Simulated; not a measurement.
# Hf3B2: a trial structure relaxed, part 2 of 2

Where does Hf3B2 go from the start given, Mg3P2 type (Pn-3m, No. 224)?

DFT PBE, scalar-relativistic, plane waves, PAW. The steps go on from the part before.

### 4 The relaxation

Contents of input.yaml:

```yaml
crystal:
  lattice:
    - [5.7170835759, 0.0, 0.0]
    - [0.0, 5.7170835759, 0.0]
    - [0.0, 0.0, 5.7170835759]
  atoms:
    - { symbol: Hf, position: [0.0, 0.5, 0.5] }
    - { symbol: Hf, position: [0.0, 0.5, 0.0] }
    - { symbol: Hf, position: [0.5, 0.0, 0.5] }
    - { symbol: Hf, position: [0.0, 0.0, 0.5] }
    - { symbol: Hf, position: [0.5, 0.0, 0.0] }
    - { symbol: Hf, position: [0.5, 0.5, 0.0] }
    - { symbol: B, position: [0.25, 0.25, 0.25] }
    - { symbol: B, position: [0.25, 0.75, 0.75] }
    - { symbol: B, position: [0.75, 0.75, 0.25] }
    - { symbol: B, position: [0.75, 0.25, 0.75] }
basis:
  ecutwfc: 420
kpoints:
  mp_grid: { grid: [8, 8, 8] }
hamiltonian:
  xc: pbe
scf:
  occupations: { method: gaussian, width: 0.1 }
output:
  forces: true
  stress: true
  eigenvalues: true
relax:
  adjacent_minimum: "off"
  f_tol: 0.01
  max_steps: 80
  cell: { stress_tol: 0.05 }
```

Command:

```
$ dft run input.yaml --threads 1 --pin off --max-ram 2560MiB --backend cpu --events-out ev --progress --plain --runs-dir out
```

What it wrote:

```text
Warning: RAYON_NUM_THREADS=1 ignored (pool sized by the plan → 1); use --threads N
[... 9 set-up lines as earlier in the session ...]
Crystal: 10 atoms, lattice volume = 186.863 Å³
Basis set: ecut = 420 eV, 3743 PW (Γ), exchange–correlation on 80×80×80 points (8 copies of the dense FFT grid, shifted against one another)
Bands: 101, of which v1, the nominal top of the filled ones, is band 84 counted from 1 (83 counted from 0)
[... 1 set-up line as earlier in the session ...]
Space group: Pn-3m (ITA 224), of the structure as read, at distance tolerance 5.7e-5 Å
k-points: 35 of 512
[... 8 set-up lines as earlier in the session ...]
SCF iter   1: F=—  HF=-94949.042391 eV  |F-HF|=—  |Δ(HF+E_count)|=         —  Δρ=3.88e-3  dr2=1.98e-2  ethr=1.77e-3  ⟨swp⟩=4.6  Hψ=10746  notcnv=0  defer=36
preconditioner: auto → LDOS  [metal: Δε(μ)=0.007 eV  Ē_g=16.478 eV  σ=0.100 eV  W_gap=0.04  n_scr=56 (ndim 8)  ℏωp=33.9 eV  f_vac=0.027  D(μ)=11.74/eV (n_scr^D=122)  β→1.0]
SCF iter   2: F=—  HF=-94949.041385 eV  |F-HF|=—  |Δ(HF+E_count)|=   1.01e-3  Δρ=7.37e-4  dr2=1.03e-3  ethr=1.18e-5  ⟨swp⟩=2.9  Hψ=7101  notcnv=0  defer=67
SCF iter   3: F=—  HF=-94949.042355 eV  |F-HF|=—  |Δ(HF+E_count)|=   9.70e-4  Δρ=5.84e-4  dr2=4.80e-4  ethr=6.11e-7  ⟨swp⟩=2.2  Hψ=6261  notcnv=0  defer=67
SCF iter   4: F=—  HF=-94949.041686 eV  |F-HF|=—  |Δ(HF+E_count)|=   6.70e-4  Δρ=1.79e-4  dr2=7.86e-5  ethr=2.86e-7  ⟨swp⟩=2.3  Hψ=6292  notcnv=0  defer=67
SCF iter   5: F=—  HF=-94949.041915 eV  |F-HF|=—  |Δ(HF+E_count)|=   2.30e-4  Δρ=5.31e-5  dr2=4.10e-6  ethr=4.68e-8  ⟨swp⟩=2.0  Hψ=6105  notcnv=0  defer=67
SCF iter   6: F=—  HF=-94949.041916 eV  |F-HF|=—  |Δ(HF+E_count)|=   7.21e-7  Δρ=1.24e-5  dr2=1.86e-7  ethr=2.44e-9  ⟨swp⟩=2.1  Hψ=6203  notcnv=0  defer=67
SCF iter   7: F=-94949.041916 eV  HF=-94949.041916 eV  |F-HF|=1.13e-8  |Δ(HF+E_count)|=   1.77e-7  Δρ=3.25e-6  dr2=6.96e-9  ethr=5.95e-11  ⟨swp⟩=9.3  Hψ=14780  notcnv=0
SCF 1 converged in 7 iterations: F = -94949.041916 eV  dr2 = 6.96e-9
relax step   1: F+E_penalty+E_count = -94949.04191639 eV  Δ(F+E_penalty+E_count) = +0.000e0 eV  max|allowed force component| = 7.083e-18 eV/Å  Δτ_max = 0.0000 Å  P = -0.126 GPa  Ω = 186.863 Å³  (7 SCF iters, dr2 threshold 1.00e-7 eV, accepted)
Crystal: 10 atoms, lattice volume = 186.408 Å³
[... 2 set-up lines as earlier in the session ...]
iter 1 solved again at ethr=1.37e-7 eV; its pass at ethr=3.10e-3 eV (dr2=2.30e-4 eV) is discarded
SCF iter   1: F=—  HF=-94949.041895 eV  |F-HF|=—  |Δ(HF+E_count)|=         —  Δρ=2.53e-4  dr2=2.27e-4  ethr=1.37e-7  ⟨swp⟩=2.0  Hψ=13537  notcnv=0
preconditioner: auto → LDOS  [metal: Δε(μ)=0.002 eV  Ē_g=16.472 eV  σ=0.100 eV  W_gap=0.01  n_scr=56 (ndim 8)  ℏωp=34.0 eV  f_vac=0.026  D(μ)=11.86/eV (n_scr^D=122)  β→1.0]
SCF iter   2: F=—  HF=-94949.041841 eV  |F-HF|=—  |Δ(HF+E_count)|=   5.37e-5  Δρ=8.22e-5  dr2=8.77e-6  ethr=1.35e-7  ⟨swp⟩=2.0  Hψ=4175  notcnv=0
SCF iter   3: F=—  HF=-94949.042081 eV  |F-HF|=—  |Δ(HF+E_count)|=   2.40e-4  Δρ=4.78e-5  dr2=3.83e-6  ethr=5.22e-9  ⟨swp⟩=2.1  Hψ=6539  notcnv=0
SCF iter   4: F=—  HF=-94949.042077 eV  |F-HF|=—  |Δ(HF+E_count)|=   4.34e-6  Δρ=1.62e-5  dr2=4.81e-7  ethr=2.28e-9  ⟨swp⟩=2.3  Hψ=6608  notcnv=0
SCF iter   5: F=—  HF=-94949.042077 eV  |F-HF|=—  |Δ(HF+E_count)|=   4.98e-7  Δρ=3.23e-6  dr2=2.36e-8  ethr=2.37e-11  ⟨swp⟩=3.5  Hψ=15915  notcnv=0
SCF iter   6: F=-94949.042077 eV  HF=-94949.042077 eV  |F-HF|=9.31e-10  |Δ(HF+E_count)|=   8.79e-9  Δρ=8.61e-7  dr2=1.40e-9  ethr=1.41e-11  ⟨swp⟩=4.3  Hψ=11771  notcnv=0
SCF 2 converged in 6 iterations: F = -94949.042077 eV  dr2 = 1.40e-9
relax step   2: F+E_penalty+E_count = -94949.04207660 eV  Δ(F+E_penalty+E_count) = -1.602e-4 eV  max|allowed force component| = 8.934e-18 eV/Å  Δτ_max = 0.0000 Å  P = +0.153 GPa  Ω = 186.408 Å³  energy of the carried Pulay correction = +1.973e-4 eV  (6 SCF iters, dr2 threshold 3.97e-8 eV, rejected (line search))
Crystal: 10 atoms, lattice volume = 186.657 Å³
iter 1 solved again at ethr=4.09e-8 eV; its pass at ethr=3.10e-3 eV (dr2=6.87e-5 eV) is discarded
SCF iter   1: F=—  HF=-94949.041867 eV  |F-HF|=—  |Δ(HF+E_count)|=         —  Δρ=1.38e-4  dr2=6.82e-5  ethr=4.09e-8  ⟨swp⟩=2.0  Hψ=13524  notcnv=0
preconditioner: auto → LDOS  [metal: Δε(μ)=0.004 eV  Ē_g=16.474 eV  σ=0.100 eV  W_gap=0.02  n_scr=56 (ndim 8)  ℏωp=33.9 eV  f_vac=0.027  D(μ)=11.85/eV (n_scr^D=122)  β→1.0]
SCF iter   2: F=—  HF=-94949.042115 eV  |F-HF|=—  |Δ(HF+E_count)|=   2.48e-4  Δρ=4.53e-5  dr2=2.66e-6  ethr=4.06e-8  ⟨swp⟩=2.0  Hψ=4176  notcnv=0
SCF iter   3: F=—  HF=-94949.042089 eV  |F-HF|=—  |Δ(HF+E_count)|=   2.68e-5  Δρ=2.64e-5  dr2=1.17e-6  ethr=1.58e-9  ⟨swp⟩=2.1  Hψ=6539  notcnv=0
SCF iter   4: F=—  HF=-94949.042087 eV  |F-HF|=—  |Δ(HF+E_count)|=   1.36e-6  Δρ=8.78e-6  dr2=1.44e-7  ethr=6.96e-10  ⟨swp⟩=2.3  Hψ=6608  notcnv=0
SCF iter   5: F=—  HF=-94949.042087 eV  |F-HF|=—  |Δ(HF+E_count)|=   1.44e-7  Δρ=1.77e-6  dr2=7.12e-9  ethr=8.55e-11  ⟨swp⟩=2.0  Hψ=6488  notcnv=0
SCF iter   6: F=—  HF=-94949.042087 eV  |F-HF|=—  |Δ(HF+E_count)|=   2.24e-9  Δρ=4.91e-7  dr2=4.41e-10  ethr=4.24e-12  ⟨swp⟩=2.0  Hψ=6363  notcnv=0
SCF iter   7: F=-94949.042087 eV  HF=-94949.042087 eV  |F-HF|=0.00e0  |Δ(HF+E_count)|=  5.82e-11  Δρ=1.12e-7  dr2=1.59e-11  ethr=1.00e-12  ⟨swp⟩=5.0  Hψ=13438  notcnv=0
SCF 3 converged in 7 iterations: F = -94949.042087 eV  dr2 = 1.59e-11
relax step   3: F+E_penalty+E_count = -94949.04208703 eV  Δ(F+E_penalty+E_count) = -1.706e-4 eV  max|allowed force component| = 2.434e-17 eV/Å  Δτ_max = 0.0000 Å  P = -0.000 GPa  Ω = 186.657 Å³  energy of the carried Pulay correction = +8.931e-5 eV  (7 SCF iters, accepted)
[... 1 set-up line as earlier in the session ...]
iter 1 solved again at ethr=1.07e-7 eV; its pass at ethr=3.10e-3 eV (dr2=1.79e-4 eV) is discarded
SCF iter   1: F=—  HF=-94949.041720 eV  |F-HF|=—  |Δ(HF+E_count)|=         —  Δρ=2.36e-6  dr2=2.49e-9  ethr=1.07e-7  ⟨swp⟩=3.8  Hψ=20861  notcnv=0
eigensolver tolerance schedule: the retry pair's looser diagonalisation over-reported the residual by 71783.28 of it (diagonalisation noise at an unbounded share of the residual, at the tolerance the schedule requests for it); recorded, not acted on — ethr = c·dr2/N_el stays at c = 1.0e-1
preconditioner: auto → LDOS  [metal: Δε(μ)=0.003 eV  Ē_g=16.473 eV  σ=0.100 eV  W_gap=0.02  n_scr=56 (ndim 8)  ℏωp=33.9 eV  f_vac=0.027  D(μ)=11.85/eV (n_scr^D=122)  β→1.0]
SCF iter   2: F=—  HF=-94949.041968 eV  |F-HF|=—  |Δ(HF+E_count)|=   2.48e-4  Δρ=2.23e-6  dr2=7.47e-9  ethr=1.48e-12  ⟨swp⟩=4.8  Hψ=11698  notcnv=0
SCF iter   3: F=—  HF=-94949.041968 eV  |F-HF|=—  |Δ(HF+E_count)|=   1.19e-8  Δρ=5.34e-7  dr2=4.51e-10  ethr=1.48e-12  ⟨swp⟩=3.1  Hψ=7398  notcnv=0
SCF iter   4: F=-94949.041968 eV  HF=-94949.041968 eV  |F-HF|=1.46e-11  |Δ(HF+E_count)|=  1.46e-11  Δρ=1.76e-7  dr2=5.44e-11  ethr=1.00e-12  ⟨swp⟩=5.5  Hψ=16443  notcnv=0
SCF 4 converged in 4 iterations: F = -94949.041968 eV  dr2 = 5.44e-11
relax step   4: F+E_penalty+E_count = -94949.04196802 eV  Δ(F+E_penalty+E_count) = +1.190e-4 eV  max|allowed force component| = 2.405e-17 eV/Å  Δτ_max = 0.0000 Å  P = -0.000 GPa  Ω = 186.657 Å³  stress off target by 3.49e-4 GPa  SCF on the basis re-selected at this cell (its energy is not comparable with the rows above)  (4 SCF iters)
basis re-selected at this cell: Δ(F+E_penalty+E_count) = +1.190e-4 eV, ΔP = -0.000 GPa vs the last step (what re-selecting the basis moved, of the pressure what is left beyond the Pulay correction that the steps carried, after the strain that the cell walked since its last selection, with what the two solves' SCF thresholds leave and, on support functions, any second-order correction that the steps lacked; it is no measure of the basis error at this ecutwfc). This SCF's stress stands 3.49e-4 GPa from its target on what of the cell is left free (relax.cell.stress_tol is 5.00e-2 GPa) and its largest allowed force component is 2.41e-17 eV/Å (relax.f_tol is 1.00e-2 eV/Å): within both
SCF converged after 4 iterations
Free energy (F): -94949.041968 eV
Harris-Foulkes:  -94949.041968 eV  (|F-HF|=1.46e-11)
Internal energy: -94948.982707 eV  (E = F + TS)
E sigma→0 (E₀):  -94949.012337 eV
Entropy (-TS):   -0.059261 eV (-5.926 meV/atom)
Fermi energy:    14.740442 eV
--- Per-component energies (eV) ---
  E_band       = -415.421794
  E_kinetic    = 2728.848996
  E_local      = -37040.954025  (includes V_loc(G=0)·N_el)
  E_nonlocal   = -7415.542076
  E_hartree    = 17269.569200
  E_xc         = -1924.908733
  E_vxc        = -1744.317378  (∫ρ·V_xc dr)
  E_paw        = -41883.075151  (= ΣΔE_a)
  E_vpaw       = 8517.404161  (= ΣTr[D̂ρ^β])
  E_aug_tail   = -0.000015  (compensation charges beyond the density's cutoff)
  E_ewald      = -26682.920904
  E_smearing   = -0.059261  (= −TS)
  E_closure    = -0.000000  (closes the sum)
  Σ components = -94949.041968   (vs F -94949.041968, Δ=0.00e0)
--- Forces (eV/Å), atoms counted from 1 ---
  atom   1  Hf     0.00000000    -0.00000000     0.00000000
  atom   2  Hf    -0.00000000     0.00000000    -0.00000000
  atom   3  Hf     0.00000000    -0.00000000     0.00000000
  atom   4  Hf    -0.00000000     0.00000000     0.00000000
  atom   5  Hf    -0.00000000     0.00000000    -0.00000000
  atom   6  Hf     0.00000000    -0.00000000    -0.00000000
  atom   7  B      0.00000000     0.00000000     0.00000000
  atom   8  B      0.00000000     0.00000000     0.00000000
  atom   9  B      0.00000000     0.00000000     0.00000000
  atom  10  B      0.00000000     0.00000000     0.00000000
  max |Σ_I F_I| component: 2.53e-18 eV/Å
--- Stress (GPa, compression-positive) ---
       -0.000349       0.000000      -0.000000
        0.000000      -0.000349      -0.000000
       -0.000000      -0.000000      -0.000349
  P = ⅓ Tr σ = -0.0003 GPa (-0.003 kbar)
--- Band table (eV; the first three rows and the last of 35) ---
  k-point 0: bands = ["-46.8405", "-46.8016", "-46.8016", "-46.7272", "-46.7272", "-46.6916", "-16.0368", "-16.0368", "-16.0368", "-16.0047", "-16.0047", "-16.0047", "-15.5062", "-15.5062", "-15.5062", "-15.4732", "-15.4732", "-15.4732", "-14.9332", "-14.9332", "-14.9332", "-14.9288", "-14.9288", "-14.9288", "3.2034", "3.2034", "3.2034", "3.2125", "3.2125", "3.2125", "3.2143", "3.2199", "3.2199", "3.2199", "3.2263", "3.2263", "3.2263", "3.2342", "3.2342", "3.2342", "3.2458", "3.2458", "3.2458", "3.2517", "3.2517", "3.2592", "3.2592", "3.2592", "3.2805", "3.2805", "3.2805", "3.2808", "3.2808", "3.2863", "3.2985", "3.2985", "3.2985", "3.3132", "3.3132", "3.3132", "3.3343", "3.3343", "3.3343", "3.3438", "3.3438", "3.3438", "6.3508", "8.8526", "8.8526", "8.8526", "10.2825", "10.2825", "11.6240", "12.0623", "12.0623", "12.0623", "13.4080", "13.4080", "13.9361", "13.9361", "13.9361", "14.1144", "14.4915", "14.4915", "14.4915", "14.7489", "15.4191", "15.4191", "15.4191", "17.6332", "17.6332", "18.1706", "18.2116", "18.2116", "18.5439", "18.5439", "18.5439", "18.6866", "18.6866", "18.6866", "20.2251"]
  k-point 1: bands = ["-46.8385", "-46.8027", "-46.7988", "-46.7301", "-46.7263", "-46.6934", "-16.0349", "-16.0349", "-16.0049", "-16.0049", "-15.9999", "-15.9667", "-15.5076", "-15.5058", "-15.5058", "-15.4748", "-15.4748", "-15.4720", "-14.9771", "-14.9716", "-14.9334", "-14.9334", "-14.9293", "-14.9293", "3.2040", "3.2040", "3.2057", "3.2128", "3.2128", "3.2153", "3.2159", "3.2203", "3.2208", "3.2208", "3.2270", "3.2273", "3.2273", "3.2342", "3.2345", "3.2345", "3.2451", "3.2466", "3.2466", "3.2506", "3.2528", "3.2588", "3.2588", "3.2588", "3.2789", "3.2797", "3.2799", "3.2799", "3.2809", "3.2858", "3.2976", "3.2976", "3.2982", "3.3117", "3.3117", "3.3133", "3.3303", "3.3337", "3.3337", "3.3405", "3.3426", "3.3426", "6.4310", "8.7257", "8.8627", "8.8627", "10.3398", "10.4144", "11.6750", "11.9592", "12.1307", "12.1307", "13.2938", "13.5154", "13.8545", "13.8545", "14.0443", "14.1622", "14.5147", "14.5147", "14.5296", "14.5559", "15.3865", "15.3865", "15.4732", "17.6060", "17.6568", "18.1211", "18.2983", "18.3158", "18.3158", "18.4591", "18.4919", "18.6878", "18.9586", "18.9586", "19.9286"]
  k-point 2: bands = ["-46.8333", "-46.8058", "-46.7908", "-46.7382", "-46.7236", "-46.6984", "-16.0299", "-16.0299", "-16.0060", "-16.0060", "-15.8948", "-15.8573", "-15.5128", "-15.5043", "-15.5043", "-15.4793", "-15.4793", "-15.4675", "-15.1006", "-15.0904", "-14.9339", "-14.9339", "-14.9305", "-14.9305", "3.2056", "3.2056", "3.2121", "3.2129", "3.2129", "3.2200", "3.2219", "3.2231", "3.2235", "3.2235", "3.2291", "3.2296", "3.2296", "3.2347", "3.2364", "3.2364", "3.2433", "3.2475", "3.2492", "3.2492", "3.2560", "3.2570", "3.2576", "3.2576", "3.2738", "3.2766", "3.2777", "3.2777", "3.2811", "3.2847", "3.2954", "3.2954", "3.2977", "3.3072", "3.3072", "3.3138", "3.3203", "3.3324", "3.3329", "3.3329", "3.3398", "3.3398", "6.6620", "8.3903", "8.8873", "8.8873", "10.4976", "10.7851", "11.6989", "11.8515", "12.3271", "12.3271", "12.9795", "13.6164", "13.6444", "13.6444", "14.2636", "14.2890", "14.2934", "14.5459", "14.5459", "14.6049", "15.3073", "15.3073", "15.6921", "17.5556", "17.6843", "17.9742", "18.1786", "18.1786", "18.3615", "18.5545", "18.5872", "19.0887", "19.1483", "19.1483", "19.5141"]
  k-point 34: bands = ["-46.7653", "-46.7653", "-46.7653", "-46.7652", "-46.7652", "-46.7652", "-15.5509", "-15.5276", "-15.5165", "-15.5165", "-15.5165", "-15.5050", "-15.5050", "-15.5050", "-15.4850", "-15.4850", "-15.4806", "-15.4806", "-15.4806", "-15.4724", "-15.4724", "-15.4676", "-15.4676", "-15.4676", "3.2258", "3.2372", "3.2372", "3.2383", "3.2427", "3.2427", "3.2427", "3.2438", "3.2438", "3.2438", "3.2448", "3.2448", "3.2499", "3.2499", "3.2499", "3.2502", "3.2502", "3.2502", "3.2589", "3.2589", "3.2589", "3.2625", "3.2625", "3.2625", "3.2635", "3.2635", "3.2643", "3.2643", "3.2761", "3.2775", "3.2810", "3.2810", "3.2810", "3.2812", "3.2812", "3.2812", "3.2853", "3.2853", "3.2853", "3.2873", "3.2873", "3.2873", "8.3824", "8.3824", "8.3824", "8.6071", "11.2443", "11.2443", "11.2443", "12.3078", "13.0277", "13.0277", "13.0277", "13.3420", "13.3420", "14.0995", "14.0995", "14.0995", "15.7503", "15.7503", "15.7503", "16.2663", "16.2663", "16.2663", "16.5363", "16.5363", "16.6651", "17.3720", "17.3720", "17.3720", "17.4565", "17.4565", "17.4565", "17.6975", "17.6975", "17.6975", "18.0244"]
--- Relaxed structure (3 steps of the walk, 2 accepted, 1 SCFs on fresh bases) ---
  F+E_penalty+E_count = -94949.04196802 eV   max|allowed force component| = 2.405e-17 eV/Å   (the final SCF, on the basis selected at the relaxed cell)
  cell:  # Å, volume = 186.6569 Å³
    - [5.714979920337156, -9.629649721936178e-35, -9.629649721936178e-35]
    - [-9.629649721936178e-35, 5.714979920337156, 4.012354050806741e-36]
    - [3.209883240645393e-35, 4.012354050806741e-36, 5.714979920337156]
  atoms:
    - { symbol: Hf, position: [-3.026591550462024e-37, 0.5, 0.5] }
    - { symbol: Hf, position: [-4.781137376816805e-37, 0.5, 4.483687029692587e-36] }
    - { symbol: Hf, position: [0.5, -2.7107733017181488e-36, 0.5] }
    - { symbol: Hf, position: [4.825001022475611e-38, -2.544091448214444e-37, 0.5] }
    - { symbol: Hf, position: [0.5, 2.2019550120752586e-36, -6.745406258978057e-36] }
    - { symbol: Hf, position: [0.5, 0.5, -2.534496275726567e-36] }
    - { symbol: B, position: [0.25, 0.25, 0.25] }
    - { symbol: B, position: [0.25, 0.75, 0.75] }
    - { symbol: B, position: [0.75, 0.75, 0.25] }
    - { symbol: B, position: [0.75, 0.25, 0.75] }
```

Run time: 6.4 min. Hardware: 1 thread of an x86-64 CPU, shared host; peak memory 0.77 GiB.

Step by step:

| step | energy from step 1 (eV/cell) | largest force component (eV/Å) | pressure (GPa) | volume (Å³) |
| --- | --- | --- | --- | --- |
| 1 | 0.0000 | 0.0000 | -0.13 | 186.86 |
| 2 | -0.0002 | 0.0000 | 0.15 | 186.41 |
| 3 | -0.0002 | 0.0000 | 0.00 | 186.66 |
| 4 | -0.0001 | 0.0000 | 0.00 | 186.66 |

Step 1 is the start. Step 4 repeats the geometry before it on a plane-wave basis chosen anew for that cell, so its energy need not be comparable with the rows above. Step 2 was tried and not accepted.

|  | before | after | change |
| --- | --- | --- | --- |
| a (Å) | 5.717 | 5.715 | 0.0 % |
| b (Å) | 5.717 | 5.715 | 0.0 % |
| c (Å) | 5.717 | 5.715 | 0.0 % |
| volume (Å³/atom) | 18.69 | 18.67 | -0.1 % |
| shortest distance (Å) | 2.476 | 2.475 | 0.0 % |
| space group (0.01 Å) | Pn-3m | Pn-3m | same |

The run keeps the 48 symmetry operations of the start, so it could not have lowered the symmetry.

### 5 Changing settings: occupations.method tetrahedron_uncorrected, width left out

Edit input.yaml of step 4 so:

```diff
@@ -2,5 +2,5 @@
   lattice:
-    - [5.7170835759, 0.0, 0.0]
-    - [0.0, 5.7170835759, 0.0]
-    - [0.0, 0.0, 5.7170835759]
+    - [5.7149799203, 0.0, 0.0]
+    - [0.0, 5.7149799203, 0.0]
+    - [0.0, 0.0, 5.7149799203]
   atoms:
@@ -23,11 +23,6 @@
 scf:
-  occupations: { method: gaussian, width: 0.1 }
+  occupations: { method: tetrahedron_uncorrected }
 output:
   forces: true
+  eigenvalues: true
   stress: true
-  eigenvalues: true
-relax:
-  adjacent_minimum: "off"
-  f_tol: 0.01
-  max_steps: 80
-  cell: { stress_tol: 0.05 }
```

Command:

```
$ dft run input.yaml --threads 1 --pin off --max-ram 2560MiB --backend cpu --events-out ev --progress --plain --runs-dir out
```

What it wrote, shortened:

```text
Warning: RAYON_NUM_THREADS=1 ignored (pool sized by the plan → 1); use --threads N
[...]
[... 4 set-up lines as earlier in the session ...]
[...]
Crystal: 10 atoms, lattice volume = 186.657 Å³
Basis set: ecut = 420 eV, 3743 PW (Γ), exchange–correlation on 80×80×80 points (8 copies of the dense FFT grid, shifted against one another)
Bands: 101, of which v1, the nominal top of the filled ones, is band 84 counted from 1 (83 counted from 0)
[... 2 set-up lines as earlier in the session ...]
k-points: 35 of 512
[...]
SCF iter   1: F=—  HF=-94948.967346 eV  |F-HF|=—  |Δ(HF+E_count)|=         —  Δρ=3.93e-3  dr2=2.00e-2  ethr=1.77e-3  ⟨swp⟩=5.1  Hψ=10388  notcnv=0  defer=67
[...]
SCF converged after 8 iterations
Free energy (F): -94948.966852 eV
[...]
E sigma→0 (E₀):  -94948.966852 eV
Entropy (-TS):   -0.001042 eV (-0.104 meV/atom)
Fermi energy:    14.741443 eV
[...]
--- Forces (eV/Å), atoms counted from 1 ---
  atom   1  Hf     0.00000000    -0.00000000    -0.00000000
  atom   2  Hf    -0.00000000    -0.00000000    -0.00000000
  atom   3  Hf    -0.00000000     0.00000000     0.00000000
  atom   4  Hf    -0.00000000    -0.00000000     0.00000000
  atom   5  Hf     0.00000000    -0.00000000     0.00000000
  atom   6  Hf    -0.00000000     0.00000000    -0.00000000
  atom   7  B      0.00000000     0.00000000     0.00000000
  atom   8  B      0.00000000    -0.00000000    -0.00000000
[...]
--- Stress (GPa, compression-positive) ---
        0.023980       0.000000       0.000000
       -0.000000       0.023980       0.000000
        0.000000       0.000000       0.023980
  P = ⅓ Tr σ = 0.0240 GPa (0.240 kbar)
--- Band table (eV; the first three rows and the last of 35) ---
[...]
```

It took 80 s on 1 thread of an x86-64 CPU, shared host; peak memory 0.75 GiB.

```tsv
run	ending	energy change	pressure (GPa)	gap (eV)	force (eV/Å)	cycles	time
step 4	converged	0	0.0	0.00	0.00	-	6.4 min
variant	converged	+4.5 meV/atom (σ→0)	0.0	0.00	0.00	8	80 s
```

Changing the smearing moves the energy by +4.5 meV/atom (σ→0 values).

### 6 Results

What follows sums up all 2 parts. Changes of volume or cell count from the first structure of part 1.

Formation energies count from the elements, computed with the same settings in runs not shown here.

| quantity | value |
| --- | --- |
| cell | a = 5.715 Å, b = 5.715 Å, c = 5.715 Å, α = 90.00°, β = 90.00°, γ = 90.00° |
| space group | Pn-3m (No. 224) |
| volume | 18.67 Å³/atom |
| gap on the mesh | none (metal) |
| formation energy from the elements | +0.281 eV/atom |

In words: The space group stayed Pn-3m, and from the first guess the volume went from 16.44 to 18.67 Å³/atom. The formation energy of +0.28 eV/atom is positive, so the elements lie lower than this structure; another structure of the compound can lie lower. Spin-orbit coupling is left out for Hf.
